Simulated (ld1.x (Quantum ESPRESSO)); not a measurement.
# Tl: generating and testing a PAW potential

Task: generate the file, and judge it by its errors in other configurations, its logarithmic derivatives, its ghosts and its cutoff.

Program: ld1.x (Quantum ESPRESSO) 7.5. Reference atom: PBE, scalar-relativistic, spherical and spin-unpolarised. All values are calculated.

## (1) Starting point

The settings as typed:

- element: thallium (Tl, Z = 81)
- type: PAW
- frozen core: [Kr] 4d10 4f14
- valence charge: 21
- reference configuration: 5s2 5p6 5d10 6s2 6p1
- partial waves: 5s (bound): rcut 1.15, rcutus 1.60 bohr; 6s (bound): rcut 1.15, rcutus 1.60 bohr; 5p (bound): rcut 1.30, rcutus 1.40 bohr; 6p (bound): rcut 1.30, rcutus 1.40 bohr; 5d (bound): rcut 1.95, rcutus 2.25 bohr; 5d channel at 0.9 Ry: rcut 1.95, rcutus 2.25 bohr
- local potential: all-electron potential smoothed inside 1.10 bohr (lloc = -1)
- core correction: Bessel-smoothed model core inside 0.65 bohr
- augmentation charge: BESSEL, radius 0.95 bohr

The nodes and maxima of the atom's own shells, from an earlier all-electron run, set the scale for the radii.

All-electron outer shells of the reference configuration (PBE, scalar-relativistic, ld1.x):

```tsv
shell	level (eV)	outermost node (bohr)	outermost maximum (bohr)
4d	-375.02	0.19	0.39
5s	-131.00	0.46	0.80
4f	-114.03	–	0.36
5p	-76.10	0.50	0.91
5d	-15.49	0.53	1.11
6s	-9.55	1.04	2.08
6p	-2.37	1.23	2.91
```

## (2) Generating the potential

Input file Tl.in:

```
 &input
   title='Tl', zed=81., rel=1, dft='PBE', iswitch=3,
   config='[Xe] 4f14 5d10 6s2 6p1',
   nld=3, rlderiv=2.45, eminld=-12.0, emaxld=5.0, deld=0.04
 /
 &inputp
   pseudotype=3, lpaw=.true., tm=.true., lloc=-1, rcloc=1.10,
   nlcc=.true., new_core_ps=.true., rcore=0.65,
   which_augfun='BESSEL', rmatch_augfun=0.95,
   file_pseudopw='Tl.UPF', file_wfcaegen='ae.wfc', file_wfcncgen='nc.wfc', file_beta='beta', file_chi='chi', file_wfcusgen='us.wfc'
 /
6
5S  1  0   2.00   0.00  1.15  1.60  0.0
6S  2  0   2.00   0.00  1.15  1.60  0.0
5P  2  1   6.00   0.00  1.30  1.40  0.0
6P  3  1   1.00   0.00  1.30  1.40  0.0
5D  3  2  10.00   0.00  1.95  2.25  0.0
5D  3  2   0.00   0.90  1.95  2.25  0.0
 &test
   configts(1)='5s2 5p6 5d10 6s2 6p1'
 /
```

Command:

```console
ld1.x < Tl.in > Tl.out
```

What the program wrote to Tl.out (without the banner and most projector matrices):

```text
     Program LD1 v.7.5
     --------------------------- All-electron run ----------------------------

     Tl
     scalar relativistic calculation

     atomic number is 81.00
     dft =PBE   lsd =0 sic =0 latt =0  beta=0.20 tr2=1.0E-14
     Exchange-correlation= PBE
                           (   1   4   3   4   0   0   0)
     mesh =1281 r(mesh) = 100.03807 a.u. xmin = -7.00 dx = 0.01250
     1 Ry =  13.60569312 eV, c = 137.03599908

     n l     nl                  e(Ry)          e(Ha)          e(eV)
     1 0     1S 1( 2.00)     -6294.3326     -3147.1663    -85638.7575
     2 0     2S 1( 2.00)     -1120.6766      -560.3383    -15247.5817
     2 1     2P 1( 6.00)      -963.6756      -481.8378    -13111.4741
     3 0     3S 1( 2.00)      -267.4966      -133.7483     -3639.4772
     3 1     3P 1( 6.00)      -222.3208      -111.1604     -3024.8283
     4 0     4S 1( 2.00)       -59.7044       -29.8522      -812.3193
     4 1     4P 1( 6.00)       -44.9000       -22.4500      -610.8951
     3 2     3D 1(10.00)      -175.5770       -87.7885     -2388.8473
     5 0     5S 1( 2.00)        -9.6283        -4.8142      -131.0001
     5 1     5P 1( 6.00)        -5.5930        -2.7965       -76.0966
     4 2     4D 1(10.00)       -27.5636       -13.7818      -375.0225
     4 3     4F 1(14.00)        -8.3807        -4.1904      -114.0254
     5 2     5D 1(10.00)        -1.1382        -0.5691       -15.4857
     6 0     6S 1( 2.00)        -0.7016        -0.3508        -9.5458
     6 1     6P 1( 1.00)        -0.1742        -0.0871        -2.3703

     final scf error:  7.8E-15 reached in  26 iterations

     Etot =  -40491.900530 Ry,  -20245.950265 Ha, -550920.372580 eV

     Ekin =   45624.297902 Ry,   22812.148951 Ha,  620750.196201 eV
     Encl = -101000.877865 Ry,  -50500.438932 Ha,-1374186.949381 eV
     Eh   =   15641.308833 Ry,    7820.654417 Ha,  212810.848030 eV
     Exc  =    -756.629401 Ry,    -378.314700 Ha,  -10294.467431 eV

     normalization and overlap integrals

     s(1S/1S) =  1.000000  <r> =   0.0163  <r2> =    0.0004  r(max) =   0.0100
     s(2S/2S) =  1.000000  <r> =   0.0687  <r2> =    0.0056  r(max) =   0.0582
     s(2P/2P) =  1.000000  <r> =   0.0623  <r2> =    0.0048  r(max) =   0.0482
     s(3S/3S) =  1.000000  <r> =   0.1775  <r2> =    0.0361  r(max) =   0.1642
     s(3P/3P) =  1.000000  <r> =   0.1793  <r2> =    0.0373  r(max) =   0.1642
     s(4S/4S) =  1.000000  <r> =   0.3916  <r2> =    0.1730  r(max) =   0.3699
     s(4P/4P) =  1.000000  <r> =   0.4176  <r2> =    0.1981  r(max) =   0.3889
     s(3D/3D) =  1.000000  <r> =   0.1624  <r2> =    0.0309  r(max) =   0.1327
     s(5S/5S) =  1.000000  <r> =   0.8770  <r2> =    0.8622  r(max) =   0.8030
     s(5P/5P) =  1.000000  <r> =   1.0076  <r2> =    1.1466  r(max) =   0.9099
     s(4D/4D) =  1.000000  <r> =   0.4398  <r2> =    0.2233  r(max) =   0.3938
     s(4F/4F) =  1.000000  <r> =   0.4677  <r2> =    0.2629  r(max) =   0.3563
     s(5D/5D) =  1.000000  <r> =   1.3903  <r2> =    2.2762  r(max) =   1.1113
     s(6S/6S) =  1.000000  <r> =   2.4783  <r2> =    7.0215  r(max) =   2.0762
     s(6P/6P) =  1.000000  <r> =   3.8559  <r2> =   17.6756  r(max) =   2.9097

     ------------------------ End of All-electron run ------------------------

     --------------------- Generating PAW atomic setup --------------------

      Generating local potential from pseudized AE potential:
      Matching radius rcloc =   1.1000

      Local pseudo, rcloc= 1.111 Estimated cut-off energy=    20.42 Ry

      Computing core charge for nlcc:

       r > 0.66 : true rho core
      Core charge pseudized with two Bessel functions
      Integrated core pseudo-charge :  37.07
      Wfc-us  5S rcutus= 1.617  Estimated cut-off energy=    22.15 Ry
      Wfc-us  6S rcutus= 1.617  Estimated cut-off energy=    44.95 Ry
      Wfc-us  5P rcutus= 1.392  Estimated cut-off energy=    43.37 Ry
      Wfc-us  6P rcutus= 1.392  Estimated cut-off energy=    75.25 Ry
      Wfc-us  5D rcutus= 2.238  Estimated cut-off energy=    24.03 Ry
      Wfc-us  5D rcutus= 2.238  Estimated cut-off energy=    42.87 Ry

     Required augmentation: BESSEL   radius:    0.950000
     Suggested rho cutoff for augmentation: 108.52 Ry

     Estimated PAW energy =-1062.562923 Ryd

     The PAW screened D coefficients
    18.78895    17.65403     0.00000     0.00000     0.00000     0.00000
    17.65403    13.50998     0.00000     0.00000     0.00000     0.00000
     0.00000     0.00000     8.61671     2.74510     0.00000     0.00000
     0.00000     0.00000     2.74510     0.79818     0.00000     0.00000
     0.00000     0.00000     0.00000     0.00000    -0.54843     1.36217
     0.00000     0.00000     0.00000     0.00000     1.36217     1.92132

     The PAW descreened D coefficients (US)
    10.19389    -0.58383     0.00000     0.00000     0.00000     0.00000
    -0.58383    -2.64079     0.00000     0.00000     0.00000     0.00000
     0.00000     0.00000     1.68664    -0.52272     0.00000     0.00000
     0.00000     0.00000    -0.52272    -0.42461     0.00000     0.00000
     0.00000     0.00000     0.00000     0.00000    19.43092    -4.97295
     0.00000     0.00000     0.00000     0.00000    -4.97295   -31.11251

     ------------------- End of pseudopotential generation -------------------

     [... the all-electron block is printed once more ...]


     Computing logarithmic derivative in   2.45793
     Computing logarithmic derivative in   2.45793
     Computing the partial wave expansion
     R is outside the sphere for l=    0 j= 0.00
     R is outside the sphere for l=    0 j= 0.00
     R is outside the sphere for l=    1 j= 0.00
     R is outside the sphere for l=    1 j= 0.00
     R is outside the sphere for l=    2 j= 0.00
     R is outside the sphere for l=    2 j= 0.00

     ---------------------- Testing the pseudopotential ----------------------

     Tl
     scalar relativistic calculation

     atomic number is 81.00   valence charge is 21.00
     dft = SLA  PW   PBX  PBC   lsd =0 sic =0 latt =0  beta=0.20 tr2=1.0E-14
     mesh =1281 r(mesh) = 100.03807 xmin = -7.00 dx = 0.01250

     n l     nl             e AE (Ry)        e PS (Ry)    De AE-PS (Ry)
     1 0     5S   1( 2.00)       -9.62833       -9.62753       -0.00080
     2 1     5P   1( 6.00)       -5.59299       -5.59257       -0.00042
     3 2     5D   1(10.00)       -1.13818       -1.13755       -0.00063
     2 0     6S   1( 2.00)       -0.70160       -0.70155       -0.00005
     3 1     6P   1( 1.00)       -0.17421       -0.17422        0.00001

     eps = 1.3E-15  iter = 21

     Etot =  -40491.900530 Ry,  -20245.950265 Ha, -550920.372580 eV
     Etotps = -1062.562897 Ry,    -531.281448 Ha,  -14456.904700 eV

     Ekin =     567.844319 Ry,     283.922159 Ha,    7725.915542 eV
     Encl =   -1164.456506 Ry,    -582.228253 Ha,  -15843.237874 eV
     Ehrt =     290.683746 Ry,     145.341873 Ha,    3954.953839 eV
     Ecxc =    -756.634455 Ry,    -378.317228 Ha,  -10294.536208 eV
     (Ecc =    -194.491446 Ry,     -97.245723 Ha,   -2646.190929 eV)

     ---------------------- End of pseudopotential test ----------------------
```

Run time: 1.6 s. Hardware: 1 thread of Neoverse-V1, shared host. (Generation and the later configuration tests together.)

All-electron and pseudo partial waves u(r) = r·R(r), from the program's wave files:

```csv
r (bohr),6s AE,6s PS,6p AE,6p PS
0.113,0.1427,0.3540,-0.0887,-0.0249
0.225,-0.0941,0.6544,0.0436,-0.0909
0.338,-0.2130,0.8652,0.1380,-0.1787
0.450,0.0102,0.9590,0.0419,-0.2606
0.563,0.2468,0.9343,-0.0980,-0.3153
0.675,0.3494,0.8075,-0.1926,-0.3289
0.788,0.3199,0.6066,-0.2246,-0.3010
0.900,0.2045,0.3713,-0.2042,-0.2414
1.013,0.0471,0.1317,-0.1486,-0.1627
1.125,-0.1168,-0.0829,-0.0747,-0.0780
1.238,-0.2704,-0.2625,0.0072,0.0070
1.350,-0.4015,-0.4021,0.0881,0.0881
1.463,-0.5089,-0.5098,0.1651,0.1651
1.575,-0.5909,-0.5909,0.2344,0.2344
1.688,-0.6511,-0.6511,0.2962,0.2962
1.800,-0.6913,-0.6913,0.3493,0.3493
1.913,-0.7154,-0.7154,0.3949,0.3949
2.025,-0.7257,-0.7257,0.4328,0.4328
2.138,-0.7249,-0.7249,0.4642,0.4642
2.250,-0.7155,-0.7155,0.4892,0.4892
2.363,-0.6992,-0.6992,0.5091,0.5091
2.475,-0.6780,-0.6780,0.5240,0.5240
2.588,-0.6528,-0.6528,0.5347,0.5347
2.700,-0.6253,-0.6253,0.5418,0.5418
2.813,-0.5958,-0.5958,0.5456,0.5456
2.925,-0.5655,-0.5655,0.5466,0.5466
```

## (3) Configuration tests

Input file Tl.test.in:

```
 &input
   title='Tl', zed=81., rel=1, dft='PBE', iswitch=2,
   config='[Xe] 4f14 5d10 6s2 6p1'
 /
 &test
   file_pseudo='Tl.UPF', nconf=8,
   configts(1)='5s2 5p6 5d10 6s2 6p1',
   configts(2)='5s2 5p6 5d10 6s2 6p0',
   configts(3)='5s2 5p6 5d10 6s1 6p0',
   configts(4)='5s2 5p6 5d10 6s0 6p0',
   configts(5)='5s2 5p6 5d10 6s2 6p1.3',
   configts(6)='5s2 5p6 5d9 6s2 6p2',
   configts(7)='5s2 5p6 5d10 6s0 6p3',
   configts(8)='5s2 5p6 5d10 6s2 6p0.5'
 /
```

Command:

```console
ld1.x < Tl.test.in > Tl.test.out
```

Tl.test.out, the pseudopotential blocks, shortened:

```text
     ---------------------- Testing the pseudopotential ----------------------

     Tl
     scalar relativistic calculation

     atomic number is 81.00   valence charge is 21.00
     dft =SLA  PW   PBX  PBC   lsd =0 sic =0 latt =0  beta=0.20 tr2=1.0E-14
     mesh =1281 r(mesh) = 100.03807 xmin = -7.00 dx = 0.01250

     n l     nl             e AE (Ry)        e PS (Ry)    De AE-PS (Ry)
     1 0     5S   1( 2.00)       -9.62833       -9.62753       -0.00080
     2 1     5P   1( 6.00)       -5.59299       -5.59257       -0.00042
     3 2     5D   1(10.00)       -1.13818       -1.13755       -0.00063
     2 0     6S   1( 2.00)       -0.70160       -0.70155       -0.00005
     3 1     6P   1( 1.00)       -0.17421       -0.17422        0.00001

     eps = 1.4E-15  iter = 21

     Etot =  -40491.900530 Ry,  -20245.950265 Ha, -550920.372581 eV
     Etotps = -1062.562897 Ry,    -531.281448 Ha,  -14456.904700 eV

     Ekin =     567.844319 Ry,     283.922159 Ha,    7725.915541 eV
     Encl =   -1164.456506 Ry,    -582.228253 Ha,  -15843.237873 eV
     Ehrt =     290.683746 Ry,     145.341873 Ha,    3954.953839 eV
     Ecxc =    -756.634455 Ry,    -378.317228 Ha,  -10294.536208 eV
     (Ecc =    -194.491446 Ry,     -97.245723 Ha,   -2646.190929 eV)

     ---------------------- End of pseudopotential test ----------------------

     ---------------------- Testing the pseudopotential ----------------------

     Tl
     [...]
     n l     nl             e AE (Ry)        e PS (Ry)    De AE-PS (Ry)
     1 0     5S   1( 2.00)      -10.16343      -10.15646       -0.00697  !
     2 1     5P   1( 6.00)       -6.12892       -6.12419       -0.00473
     3 2     5D   1(10.00)       -1.67244       -1.66714       -0.00530  !
     2 0     6S   1( 2.00)       -1.19866       -1.19811       -0.00055
     3 1     6P   1( 0.00)       -0.60196       -0.60205        0.00009

     eps = 3.6E-15  iter = 31

     Etot =  -40491.520765 Ry,  -20245.760383 Ha, -550915.205618 eV
     Etotps = -1062.182871 Ry,    -531.091435 Ha,  -14451.734180 eV
     dEtot_ae =       0.379765 Ry
     dEtot_ps =       0.380026 Ry,   Delta E=      -0.000261 Ry

     [...]
     ---------------------- End of pseudopotential test ----------------------
```

6 tests gave no usable energy difference (5s2 5p6 5d10 6s1 6p0; 5s2 5p6 5d10 6s0 6p0; 5s2 5p6 5d10 6s2 6p1.3; 5s2 5p6 5d9 6s2 6p2; others); the test run stopped with "negative rho".

Excitation and ionisation energies from 5s2 5p6 5d10 6s2 6p1, with the error of the potential.

```csv
valence configuration,charge,ΔE all-electron (eV),error AE − PS (meV)
5s2 5p6 5d10 6s2 6p0,+1,5.167,-3.6
```

## (4) Does it scatter like the atom?

Taken from the files of the generation run. The phase is arctan(r·u′/u) with u = r·R, unwrapped, with energies in Ry. A pole is an energy at which the radial function vanishes at the test radius. The pseudo phase is shifted by a multiple of π to meet the all-electron one at the reference energy. Levels narrower than the energy grid can be missing from the poles. Left out: d, where the overlap operator is not positive , so their phases aren't trusted. The last column is the largest difference on the grid between −1 and +1 Ry.

| channel | radius (bohr) | reference (Ry) | poles AE | poles PS | window around the reference with phases within 0.05 rad (Ry) | largest difference near zero (rad) |
| --- | --- | --- | --- | --- | --- | --- |
| s | 2.46 | -0.70 | -9.62, 1.35 | -9.62, -2.86, 1.38 | -2.8 to 4.8 | 0.002 |
| p | 2.46 | -0.17 | -5.56, 3.31 | -5.56, 3.31 | the whole range | 0.000 |

Phases (rad) along the scan:

```csv
E (Ry),s AE,s PS,p AE,p PS
-12.00,1.446,4.588,1.448,1.448
-11.52,1.443,4.585,1.446,1.446
-11.04,1.440,4.581,1.443,1.443
-10.56,1.436,4.577,1.440,1.440
-10.08,1.431,4.572,1.436,1.436
-9.60,-1.674,1.469,1.432,1.432
-9.12,-1.714,1.428,1.428,1.428
-8.64,-1.720,1.422,1.423,1.423
-8.16,-1.726,1.416,1.418,1.418
-7.68,-1.732,1.410,1.412,1.412
-7.20,-1.738,1.403,1.405,1.405
-6.72,-1.746,1.396,1.396,1.396
-6.24,-1.755,1.387,1.381,1.381
-5.76,-1.765,1.377,1.314,1.314
-5.28,-1.777,1.365,-1.729,-1.729
-4.80,-1.791,1.350,-1.758,-1.758
-4.32,-1.809,1.332,-1.776,-1.776
-3.84,-1.832,1.308,-1.793,-1.793
-3.36,-1.863,1.276,-1.813,-1.813
-2.88,-1.908,1.157,-1.839,-1.839
-2.40,-1.977,-1.973,-1.871,-1.871
-1.92,-2.103,-2.100,-1.917,-1.917
-1.44,-2.388,-2.386,-1.985,-1.985
-0.96,-3.183,-3.182,-2.099,-2.099
-0.48,-4.093,-4.093,-2.326,-2.326
0.00,-4.437,-4.436,-2.859,-2.859
0.48,-4.584,-4.582,-3.729,-3.729
0.96,-4.666,-4.663,-4.231,-4.231
1.44,-4.721,-4.718,-4.446,-4.446
1.92,-4.765,-4.761,-4.559,-4.559
2.40,-4.803,-4.798,-4.628,-4.628
2.88,-4.841,-4.835,-4.678,-4.678
3.36,-4.883,-4.874,-4.716,-4.716
3.84,-4.935,-4.920,-4.749,-4.749
4.32,-5.007,-4.981,-4.780,-4.779
4.80,-5.121,-5.072,-4.810,-4.810
```

## (5) Cutoff and ghost test in a Bessel basis

This step uses the generator's waves and projectors in a separate script. Basis: spherical Bessel functions vanishing at 20 bohr, q² up to the cutoff; potential fixed at the reference.

No cutoffs are read. The overlap operator is not positive in d (lowest eigenvalue -2.478), so the test is not defined there. Ghost test: ghost state, bound below the all-electron valence or empty levels of the same l: s at -38.9 eV (d not tested).

## (6) Outcome

| quantity | value |
| --- | --- |
| cutoffs | not determined |
| bound ghosts | s at -38.88 eV |
| largest miss of a reference level | 11 meV (5s) |
| largest test error (AE − PS) | -3.6 meV, for 5s2 5p6 5d10 6s2 6p0 (6 tests unsolved) |
| largest phase difference near zero energy, channels read | 0.002 rad |
| lowest eigenvalue of the overlap (Bessel basis) | -2.478 (d) |

**Reading.** It has a bound ghost (s), a state that the atom doesn't have, and that rules the file out. The overlap operator is not positive definite in d, so a plane-wave run would break down once the basis is large enough. The worst unpolarised test, 5s2 5p6 5d10 6s2 6p0, is off by 3.6 meV on 5.2 eV; by total energies transferability rates as very good where solved. Atomic tests can pass in spite of a ghost, since they solve only for the levels asked. The test run broke off, so later configurations gave nothing; the verdict rests on few tests. No cutoffs are read. Near zero energy the phases of the channels with partial waves that could be evaluated agree within 0.002 rad. The pseudo curves have a pole with no partner nearby in the atom's: s at -2.86 Ry. Note that the frozen 4f shell (-114 eV) lies hardly deeper, if at all, than the valence 5s shell (-131 eV).
